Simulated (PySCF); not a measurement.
# C26H18N+: NMR shifts, electronic excitations, part 2 of 2

PySCF 2.14.0. Atoms count from 0.

## Step 6: NMR shifts: GIAO KT3/pcSseg-1 in chloroform

What the job is given:

```
{"job": {"kind": "nmr", "basis": "pcSseg-1", "pop": false, "xc": "KT3", "solvent": "chloroform", "scf": {"conv": 0.0001}}, "charge": 1, "multiplicity": 1}
C      1.236585    -0.260290    -3.392302
N      1.339519    -0.264380    -1.949774
C      2.524005    -0.393182    -1.387762
C      2.744275    -0.410456    -0.007363
C      4.071089    -0.555130     0.540244
C      5.234156    -0.688505    -0.234967
C      6.467704    -0.822681     0.357297
C      6.599964    -0.830301     1.748557
C      5.485587    -0.702345     2.534133
C      4.212299    -0.563740     1.952344
C      3.063728    -0.432123     2.766671
C      1.814443    -0.295996     2.238258
C      1.617555    -0.280875     0.843073
C      0.314917    -0.139042     0.248043
C     -0.839658    -0.006661     1.000740
C     -2.108464     0.130765     0.422848
C     -3.264565     0.262968     1.197606
C     -4.515376     0.398689     0.611838
C     -5.696858     0.533734     1.388142
C     -6.910996     0.664595     0.789473
C     -7.020764     0.669063    -0.620829
C     -5.914220     0.542653    -1.402249
C     -4.626476     0.403183    -0.821134
C     -3.479636     0.271940    -1.594551
C     -2.219846     0.135351    -1.008907
C     -1.049589     0.001532    -1.775476
C      0.189307    -0.132730    -1.186811
H      0.803599     0.679265    -3.736730
H      0.608593    -1.085973    -3.728186
H      2.222615    -0.371344    -3.837198
H      3.357925    -0.489153    -2.065494
H      5.186826    -0.689110    -1.312377
H      7.347408    -0.923875    -0.259558
H      7.575012    -0.936502     2.196565
H      5.562451    -0.705448     3.610820
H      3.195773    -0.441481     3.838618
H      0.975012    -0.199191     2.905790
H     -0.792157    -0.006033     2.077427
H     -3.180662     0.259658     2.274777
H     -5.606136     0.529673     2.464003
H     -7.805336     0.766553     1.384515
H     -7.996674     0.774576    -1.069503
H     -5.993176     0.545960    -2.479116
H     -3.564437     0.275564    -2.671743
H     -1.165714     0.008844    -2.846160
```

With the program's defaults for keys left out, this is: GIAO KT3/pcSseg-1 NMR shielding, non-relativistic, IEF-PCM chloroform.

The log of the run:

```text
final grid: 353849 points
cycle   1  E = -1073.4466629348  dE =  5.013e+00  |g| = 7.675e-01  |ddm| = 8.535e+00
cycle   2  E = -1072.4936266712  dE =  9.530e-01  |g| = 1.735e+00  |ddm| = 3.277e+00
cycle   3  E = -1073.5201552935  dE = -1.027e+00  |g| = 5.449e-01  |ddm| = 2.946e+00
cycle   4  E = -1073.6198843116  dE = -9.973e-02  |g| = 1.074e-01  |ddm| = 9.595e-01
cycle   5  E = -1073.6169149433  dE =  2.969e-03  |g| = 1.458e-01  |ddm| = 3.103e-01
cycle   6  E = -1073.6229619630  dE = -6.047e-03  |g| = 3.198e-02  |ddm| = 2.047e-01
cycle   7  E = -1073.6231731847  dE = -2.112e-04  |g| = 1.826e-02  |ddm| = 6.298e-02
cycle   8  E = -1073.6232732044  dE = -1.000e-04  |g| = 5.430e-03  |ddm| = 2.917e-02
cycle   9  E = -1073.6232819891  dE = -8.785e-06  |g| = 1.279e-03  |ddm| = 7.561e-03
converged SCF energy = -1073.6232819891

GIAO shielding tensors (ppm)
atom      isotropic    diamagn.    paramagn.     s11        s22        s33       span
  0 C      138.959     243.865    -104.907    111.481    125.433    179.961     68.480
  1 N       73.139     342.671    -269.533    -37.688     56.432    200.672    238.360
  2 C       45.873     256.862    -210.988    -26.586     34.496    129.710    156.296
  3 C       72.305     264.999    -192.694      7.046     33.605    176.264    169.218
  4 C       61.552     239.952    -178.400    -13.031     16.354    181.332    194.363
  5 C       70.019     243.530    -173.512    -23.357     55.774    177.639    200.996
  6 C       57.766     246.081    -188.316    -42.780     41.848    174.229    217.009
  7 C       60.399     252.034    -191.635    -38.507     44.279    175.424    213.931
  8 C       58.548     232.195    -173.648    -32.825     47.953    160.516    193.340
  9 C       60.215     256.253    -196.038     -9.559      1.493    188.709    198.268
 10 C       47.248     252.887    -205.639    -45.334     31.271    155.807    201.141
 11 C       70.113     254.986    -184.874    -19.536     55.950    173.924    193.461
 12 C       53.453     247.939    -194.486    -19.453      3.860    175.951    195.404
 13 C       69.201     261.602    -192.400     -1.535     35.702    173.437    174.972
 14 C       62.743     255.947    -193.204    -16.642     44.185    160.686    177.328
 15 C       63.296     254.140    -190.845     -8.660      7.625    190.923    199.583
 16 C       60.477     252.047    -191.570    -15.623     48.611    148.443    164.066
 17 C       59.400     255.500    -196.099    -17.017      5.762    189.456    206.473
 18 C       60.631     237.285    -176.654    -30.765     53.859    158.798    189.563
 19 C       61.120     251.219    -190.100    -37.600     48.084    172.875    210.475
 20 C       60.481     251.046    -190.565    -38.448     47.140    172.752    211.199
 21 C       61.272     234.785    -173.513    -29.606     54.430    158.992    188.598
 22 C       58.966     254.254    -195.287    -17.363      4.715    189.546    206.909
 23 C       61.927     248.304    -186.377    -14.330     51.591    148.520    162.850
 24 C       62.501     253.865    -191.364     -8.922      7.774    188.651    197.573
 25 C       71.822     260.308    -188.486      2.705     52.972    159.790    157.086
 26 C       60.062     260.497    -200.435    -10.596     40.301    150.482    161.077
 27 H       26.650      29.385      -2.735     20.364     26.508     33.078     12.713
 28 H       26.650      28.908      -2.258     20.365     26.504     33.080     12.715
 29 H       27.021      27.621      -0.599     20.361     27.825     32.878     12.517
 30 H       21.864      36.231     -14.367     12.686     23.154     29.751     17.066
 31 H       22.803      34.982     -12.179     15.331     23.958     29.120     13.789
 32 H       23.400      25.867      -2.467     18.652     24.526     27.022      8.371
 33 H       23.508      23.508       0.000     19.067     25.024     26.434      7.366
 34 H       23.287      29.658      -6.371     18.013     24.203     27.644      9.631
 35 H       22.808      35.810     -13.003     17.124     23.685     27.614     10.490
 36 H       22.399      39.223     -16.824     13.894     24.256     29.047     15.153
 37 H       21.628      41.334     -19.706     11.737     23.334     29.813     18.077
 38 H       22.368      38.739     -16.371     14.318     23.710     29.077     14.760
 39 H       23.108      31.542      -8.434     17.071     24.095     28.157     11.085
 40 H       23.568      25.302      -1.734     18.853     24.906     26.944      8.091
 41 H       23.552      24.284      -0.732     18.862     24.861     26.933      8.071
 42 H       23.161      30.022      -6.861     17.161     24.141     28.180     11.019
 43 H       22.504      37.219     -14.716     14.588     23.729     29.194     14.605
 44 H       22.685      38.131     -15.446     13.651     23.706     30.697     17.047
```

Wall time 2.1 min (2 threads of Intel Xeon at 2.50GHz, shared host); peak memory 1.6 GiB.

## Step 7: Electronic excitations: TDDFT CAM-B3LYP/def2-SVP

Settings changed since step 6:

```diff
@@ -1,2 +1,2 @@
-{"job": {"kind": "nmr", "basis": "pcSseg-1", "pop": false, "xc": "KT3", "solvent": "chloroform", "scf": {"conv": 0.0001}}, "charge": 1, "multiplicity": 1}
+{"job": {"kind": "uv", "basis": "def2-SVP", "grid": 1, "kgrid": 0, "vcut": 1.0, "nstates": 1, "ntriplets": 2, "tda": false, "delta": [], "pop": false, "xc": "CAM-B3LYP", "scf": {"aux": "def2-universal-jkfit"}}, "charge": 1, "multiplicity": 1}
 C      1.236585    -0.260290    -3.392302
```

With the program's defaults for keys left out, this is: TDDFT CAM-B3LYP/def2-SVP, vertical, gas phase, core orbitals frozen in the response, virtual orbitals cut by energy.

The log of the run:

```text
final grid: 166862 points
cycle   1  E = -1054.7058313966  dE =  7.246e+00  |g| = 6.004e-01  |ddm| = 1.008e+01
cycle   2  E = -1054.6707184460  dE =  3.511e-02  |g| = 7.692e-01  |ddm| = 2.515e+00
cycle   3  E = -1054.8299367449  dE = -1.592e-01  |g| = 1.078e-01  |ddm| = 1.062e+00
cycle   4  E = -1054.8323258735  dE = -2.389e-03  |g| = 6.685e-02  |ddm| = 2.335e-01
cycle   5  E = -1054.8334716284  dE = -1.146e-03  |g| = 1.270e-02  |ddm| = 9.669e-02
cycle   6  E = -1054.8335165996  dE = -4.497e-05  |g| = 3.989e-03  |ddm| = 2.414e-02
cycle   7  E = -1054.8335261559  dE = -9.556e-06  |g| = 1.800e-03  |ddm| = 7.958e-03
cycle   8  E = -1054.8335269443  dE = -7.884e-07  |g| = 6.248e-04  |ddm| = 3.730e-03
cycle   9  E = -1054.8335272199  dE = -2.756e-07  |g| = 2.730e-04  |ddm| = 1.890e-03
cycle  10  E = -1054.8335280210  dE = -8.012e-07  |g| = 1.218e-04  |ddm| = 7.719e-04
cycle  11  E = -1054.8335274746  dE =  5.464e-07  |g| = 4.886e-05  |ddm| = 4.656e-04
converged SCF energy = -1054.8335274746

Static polarisability (au): isotropic 349.964, principal 105.848 295.062 648.982

Singlet excitations
state   eV       nm        f      main configurations
  1   2.2017    563.1   0.03776   H->L 0.96

Triplet excitations (Tamm-Dancoff, eV): 1.4289 2.4884
```

Wall time 3.8 min (2 threads of Intel Xeon at 2.50GHz, shared host); peak memory 1.6 GiB.

## Step 8: Results

This closing draws on all 2 parts.

| quantity | value |
| --- | --- |
| shieldings of C (KT3/6-311G*) | C10 55.6, C2 58.4, C12 60.8, C22 65.4, C6 65.7, C17 65.9, C8 66.9, C20 67.5 ppm and more |
| lowest singlet (PBE0/pcSseg-0) | 1.84 eV (674 nm), f = 0.024 |
| vertical ionisation energy (ΔSCF) | 9.94 eV |
| runs | 0 failed, 1 ended on unsound input |

In words: NICS(1)zz of -17 ppm above the planar ring from C3 marks a diatropic (aromatic) ring current. NICS(1)zz of -28 ppm above the planar ring from C4 marks a diatropic (aromatic) ring current. The first singlet state (HOMO→LUMO 0.97) lies at 1.84 eV and is weak. State 1 absorbs in the visible (674 nm). The orbital energy would give 8.70 eV for ionisation, ΔSCF gives 9.94 eV.
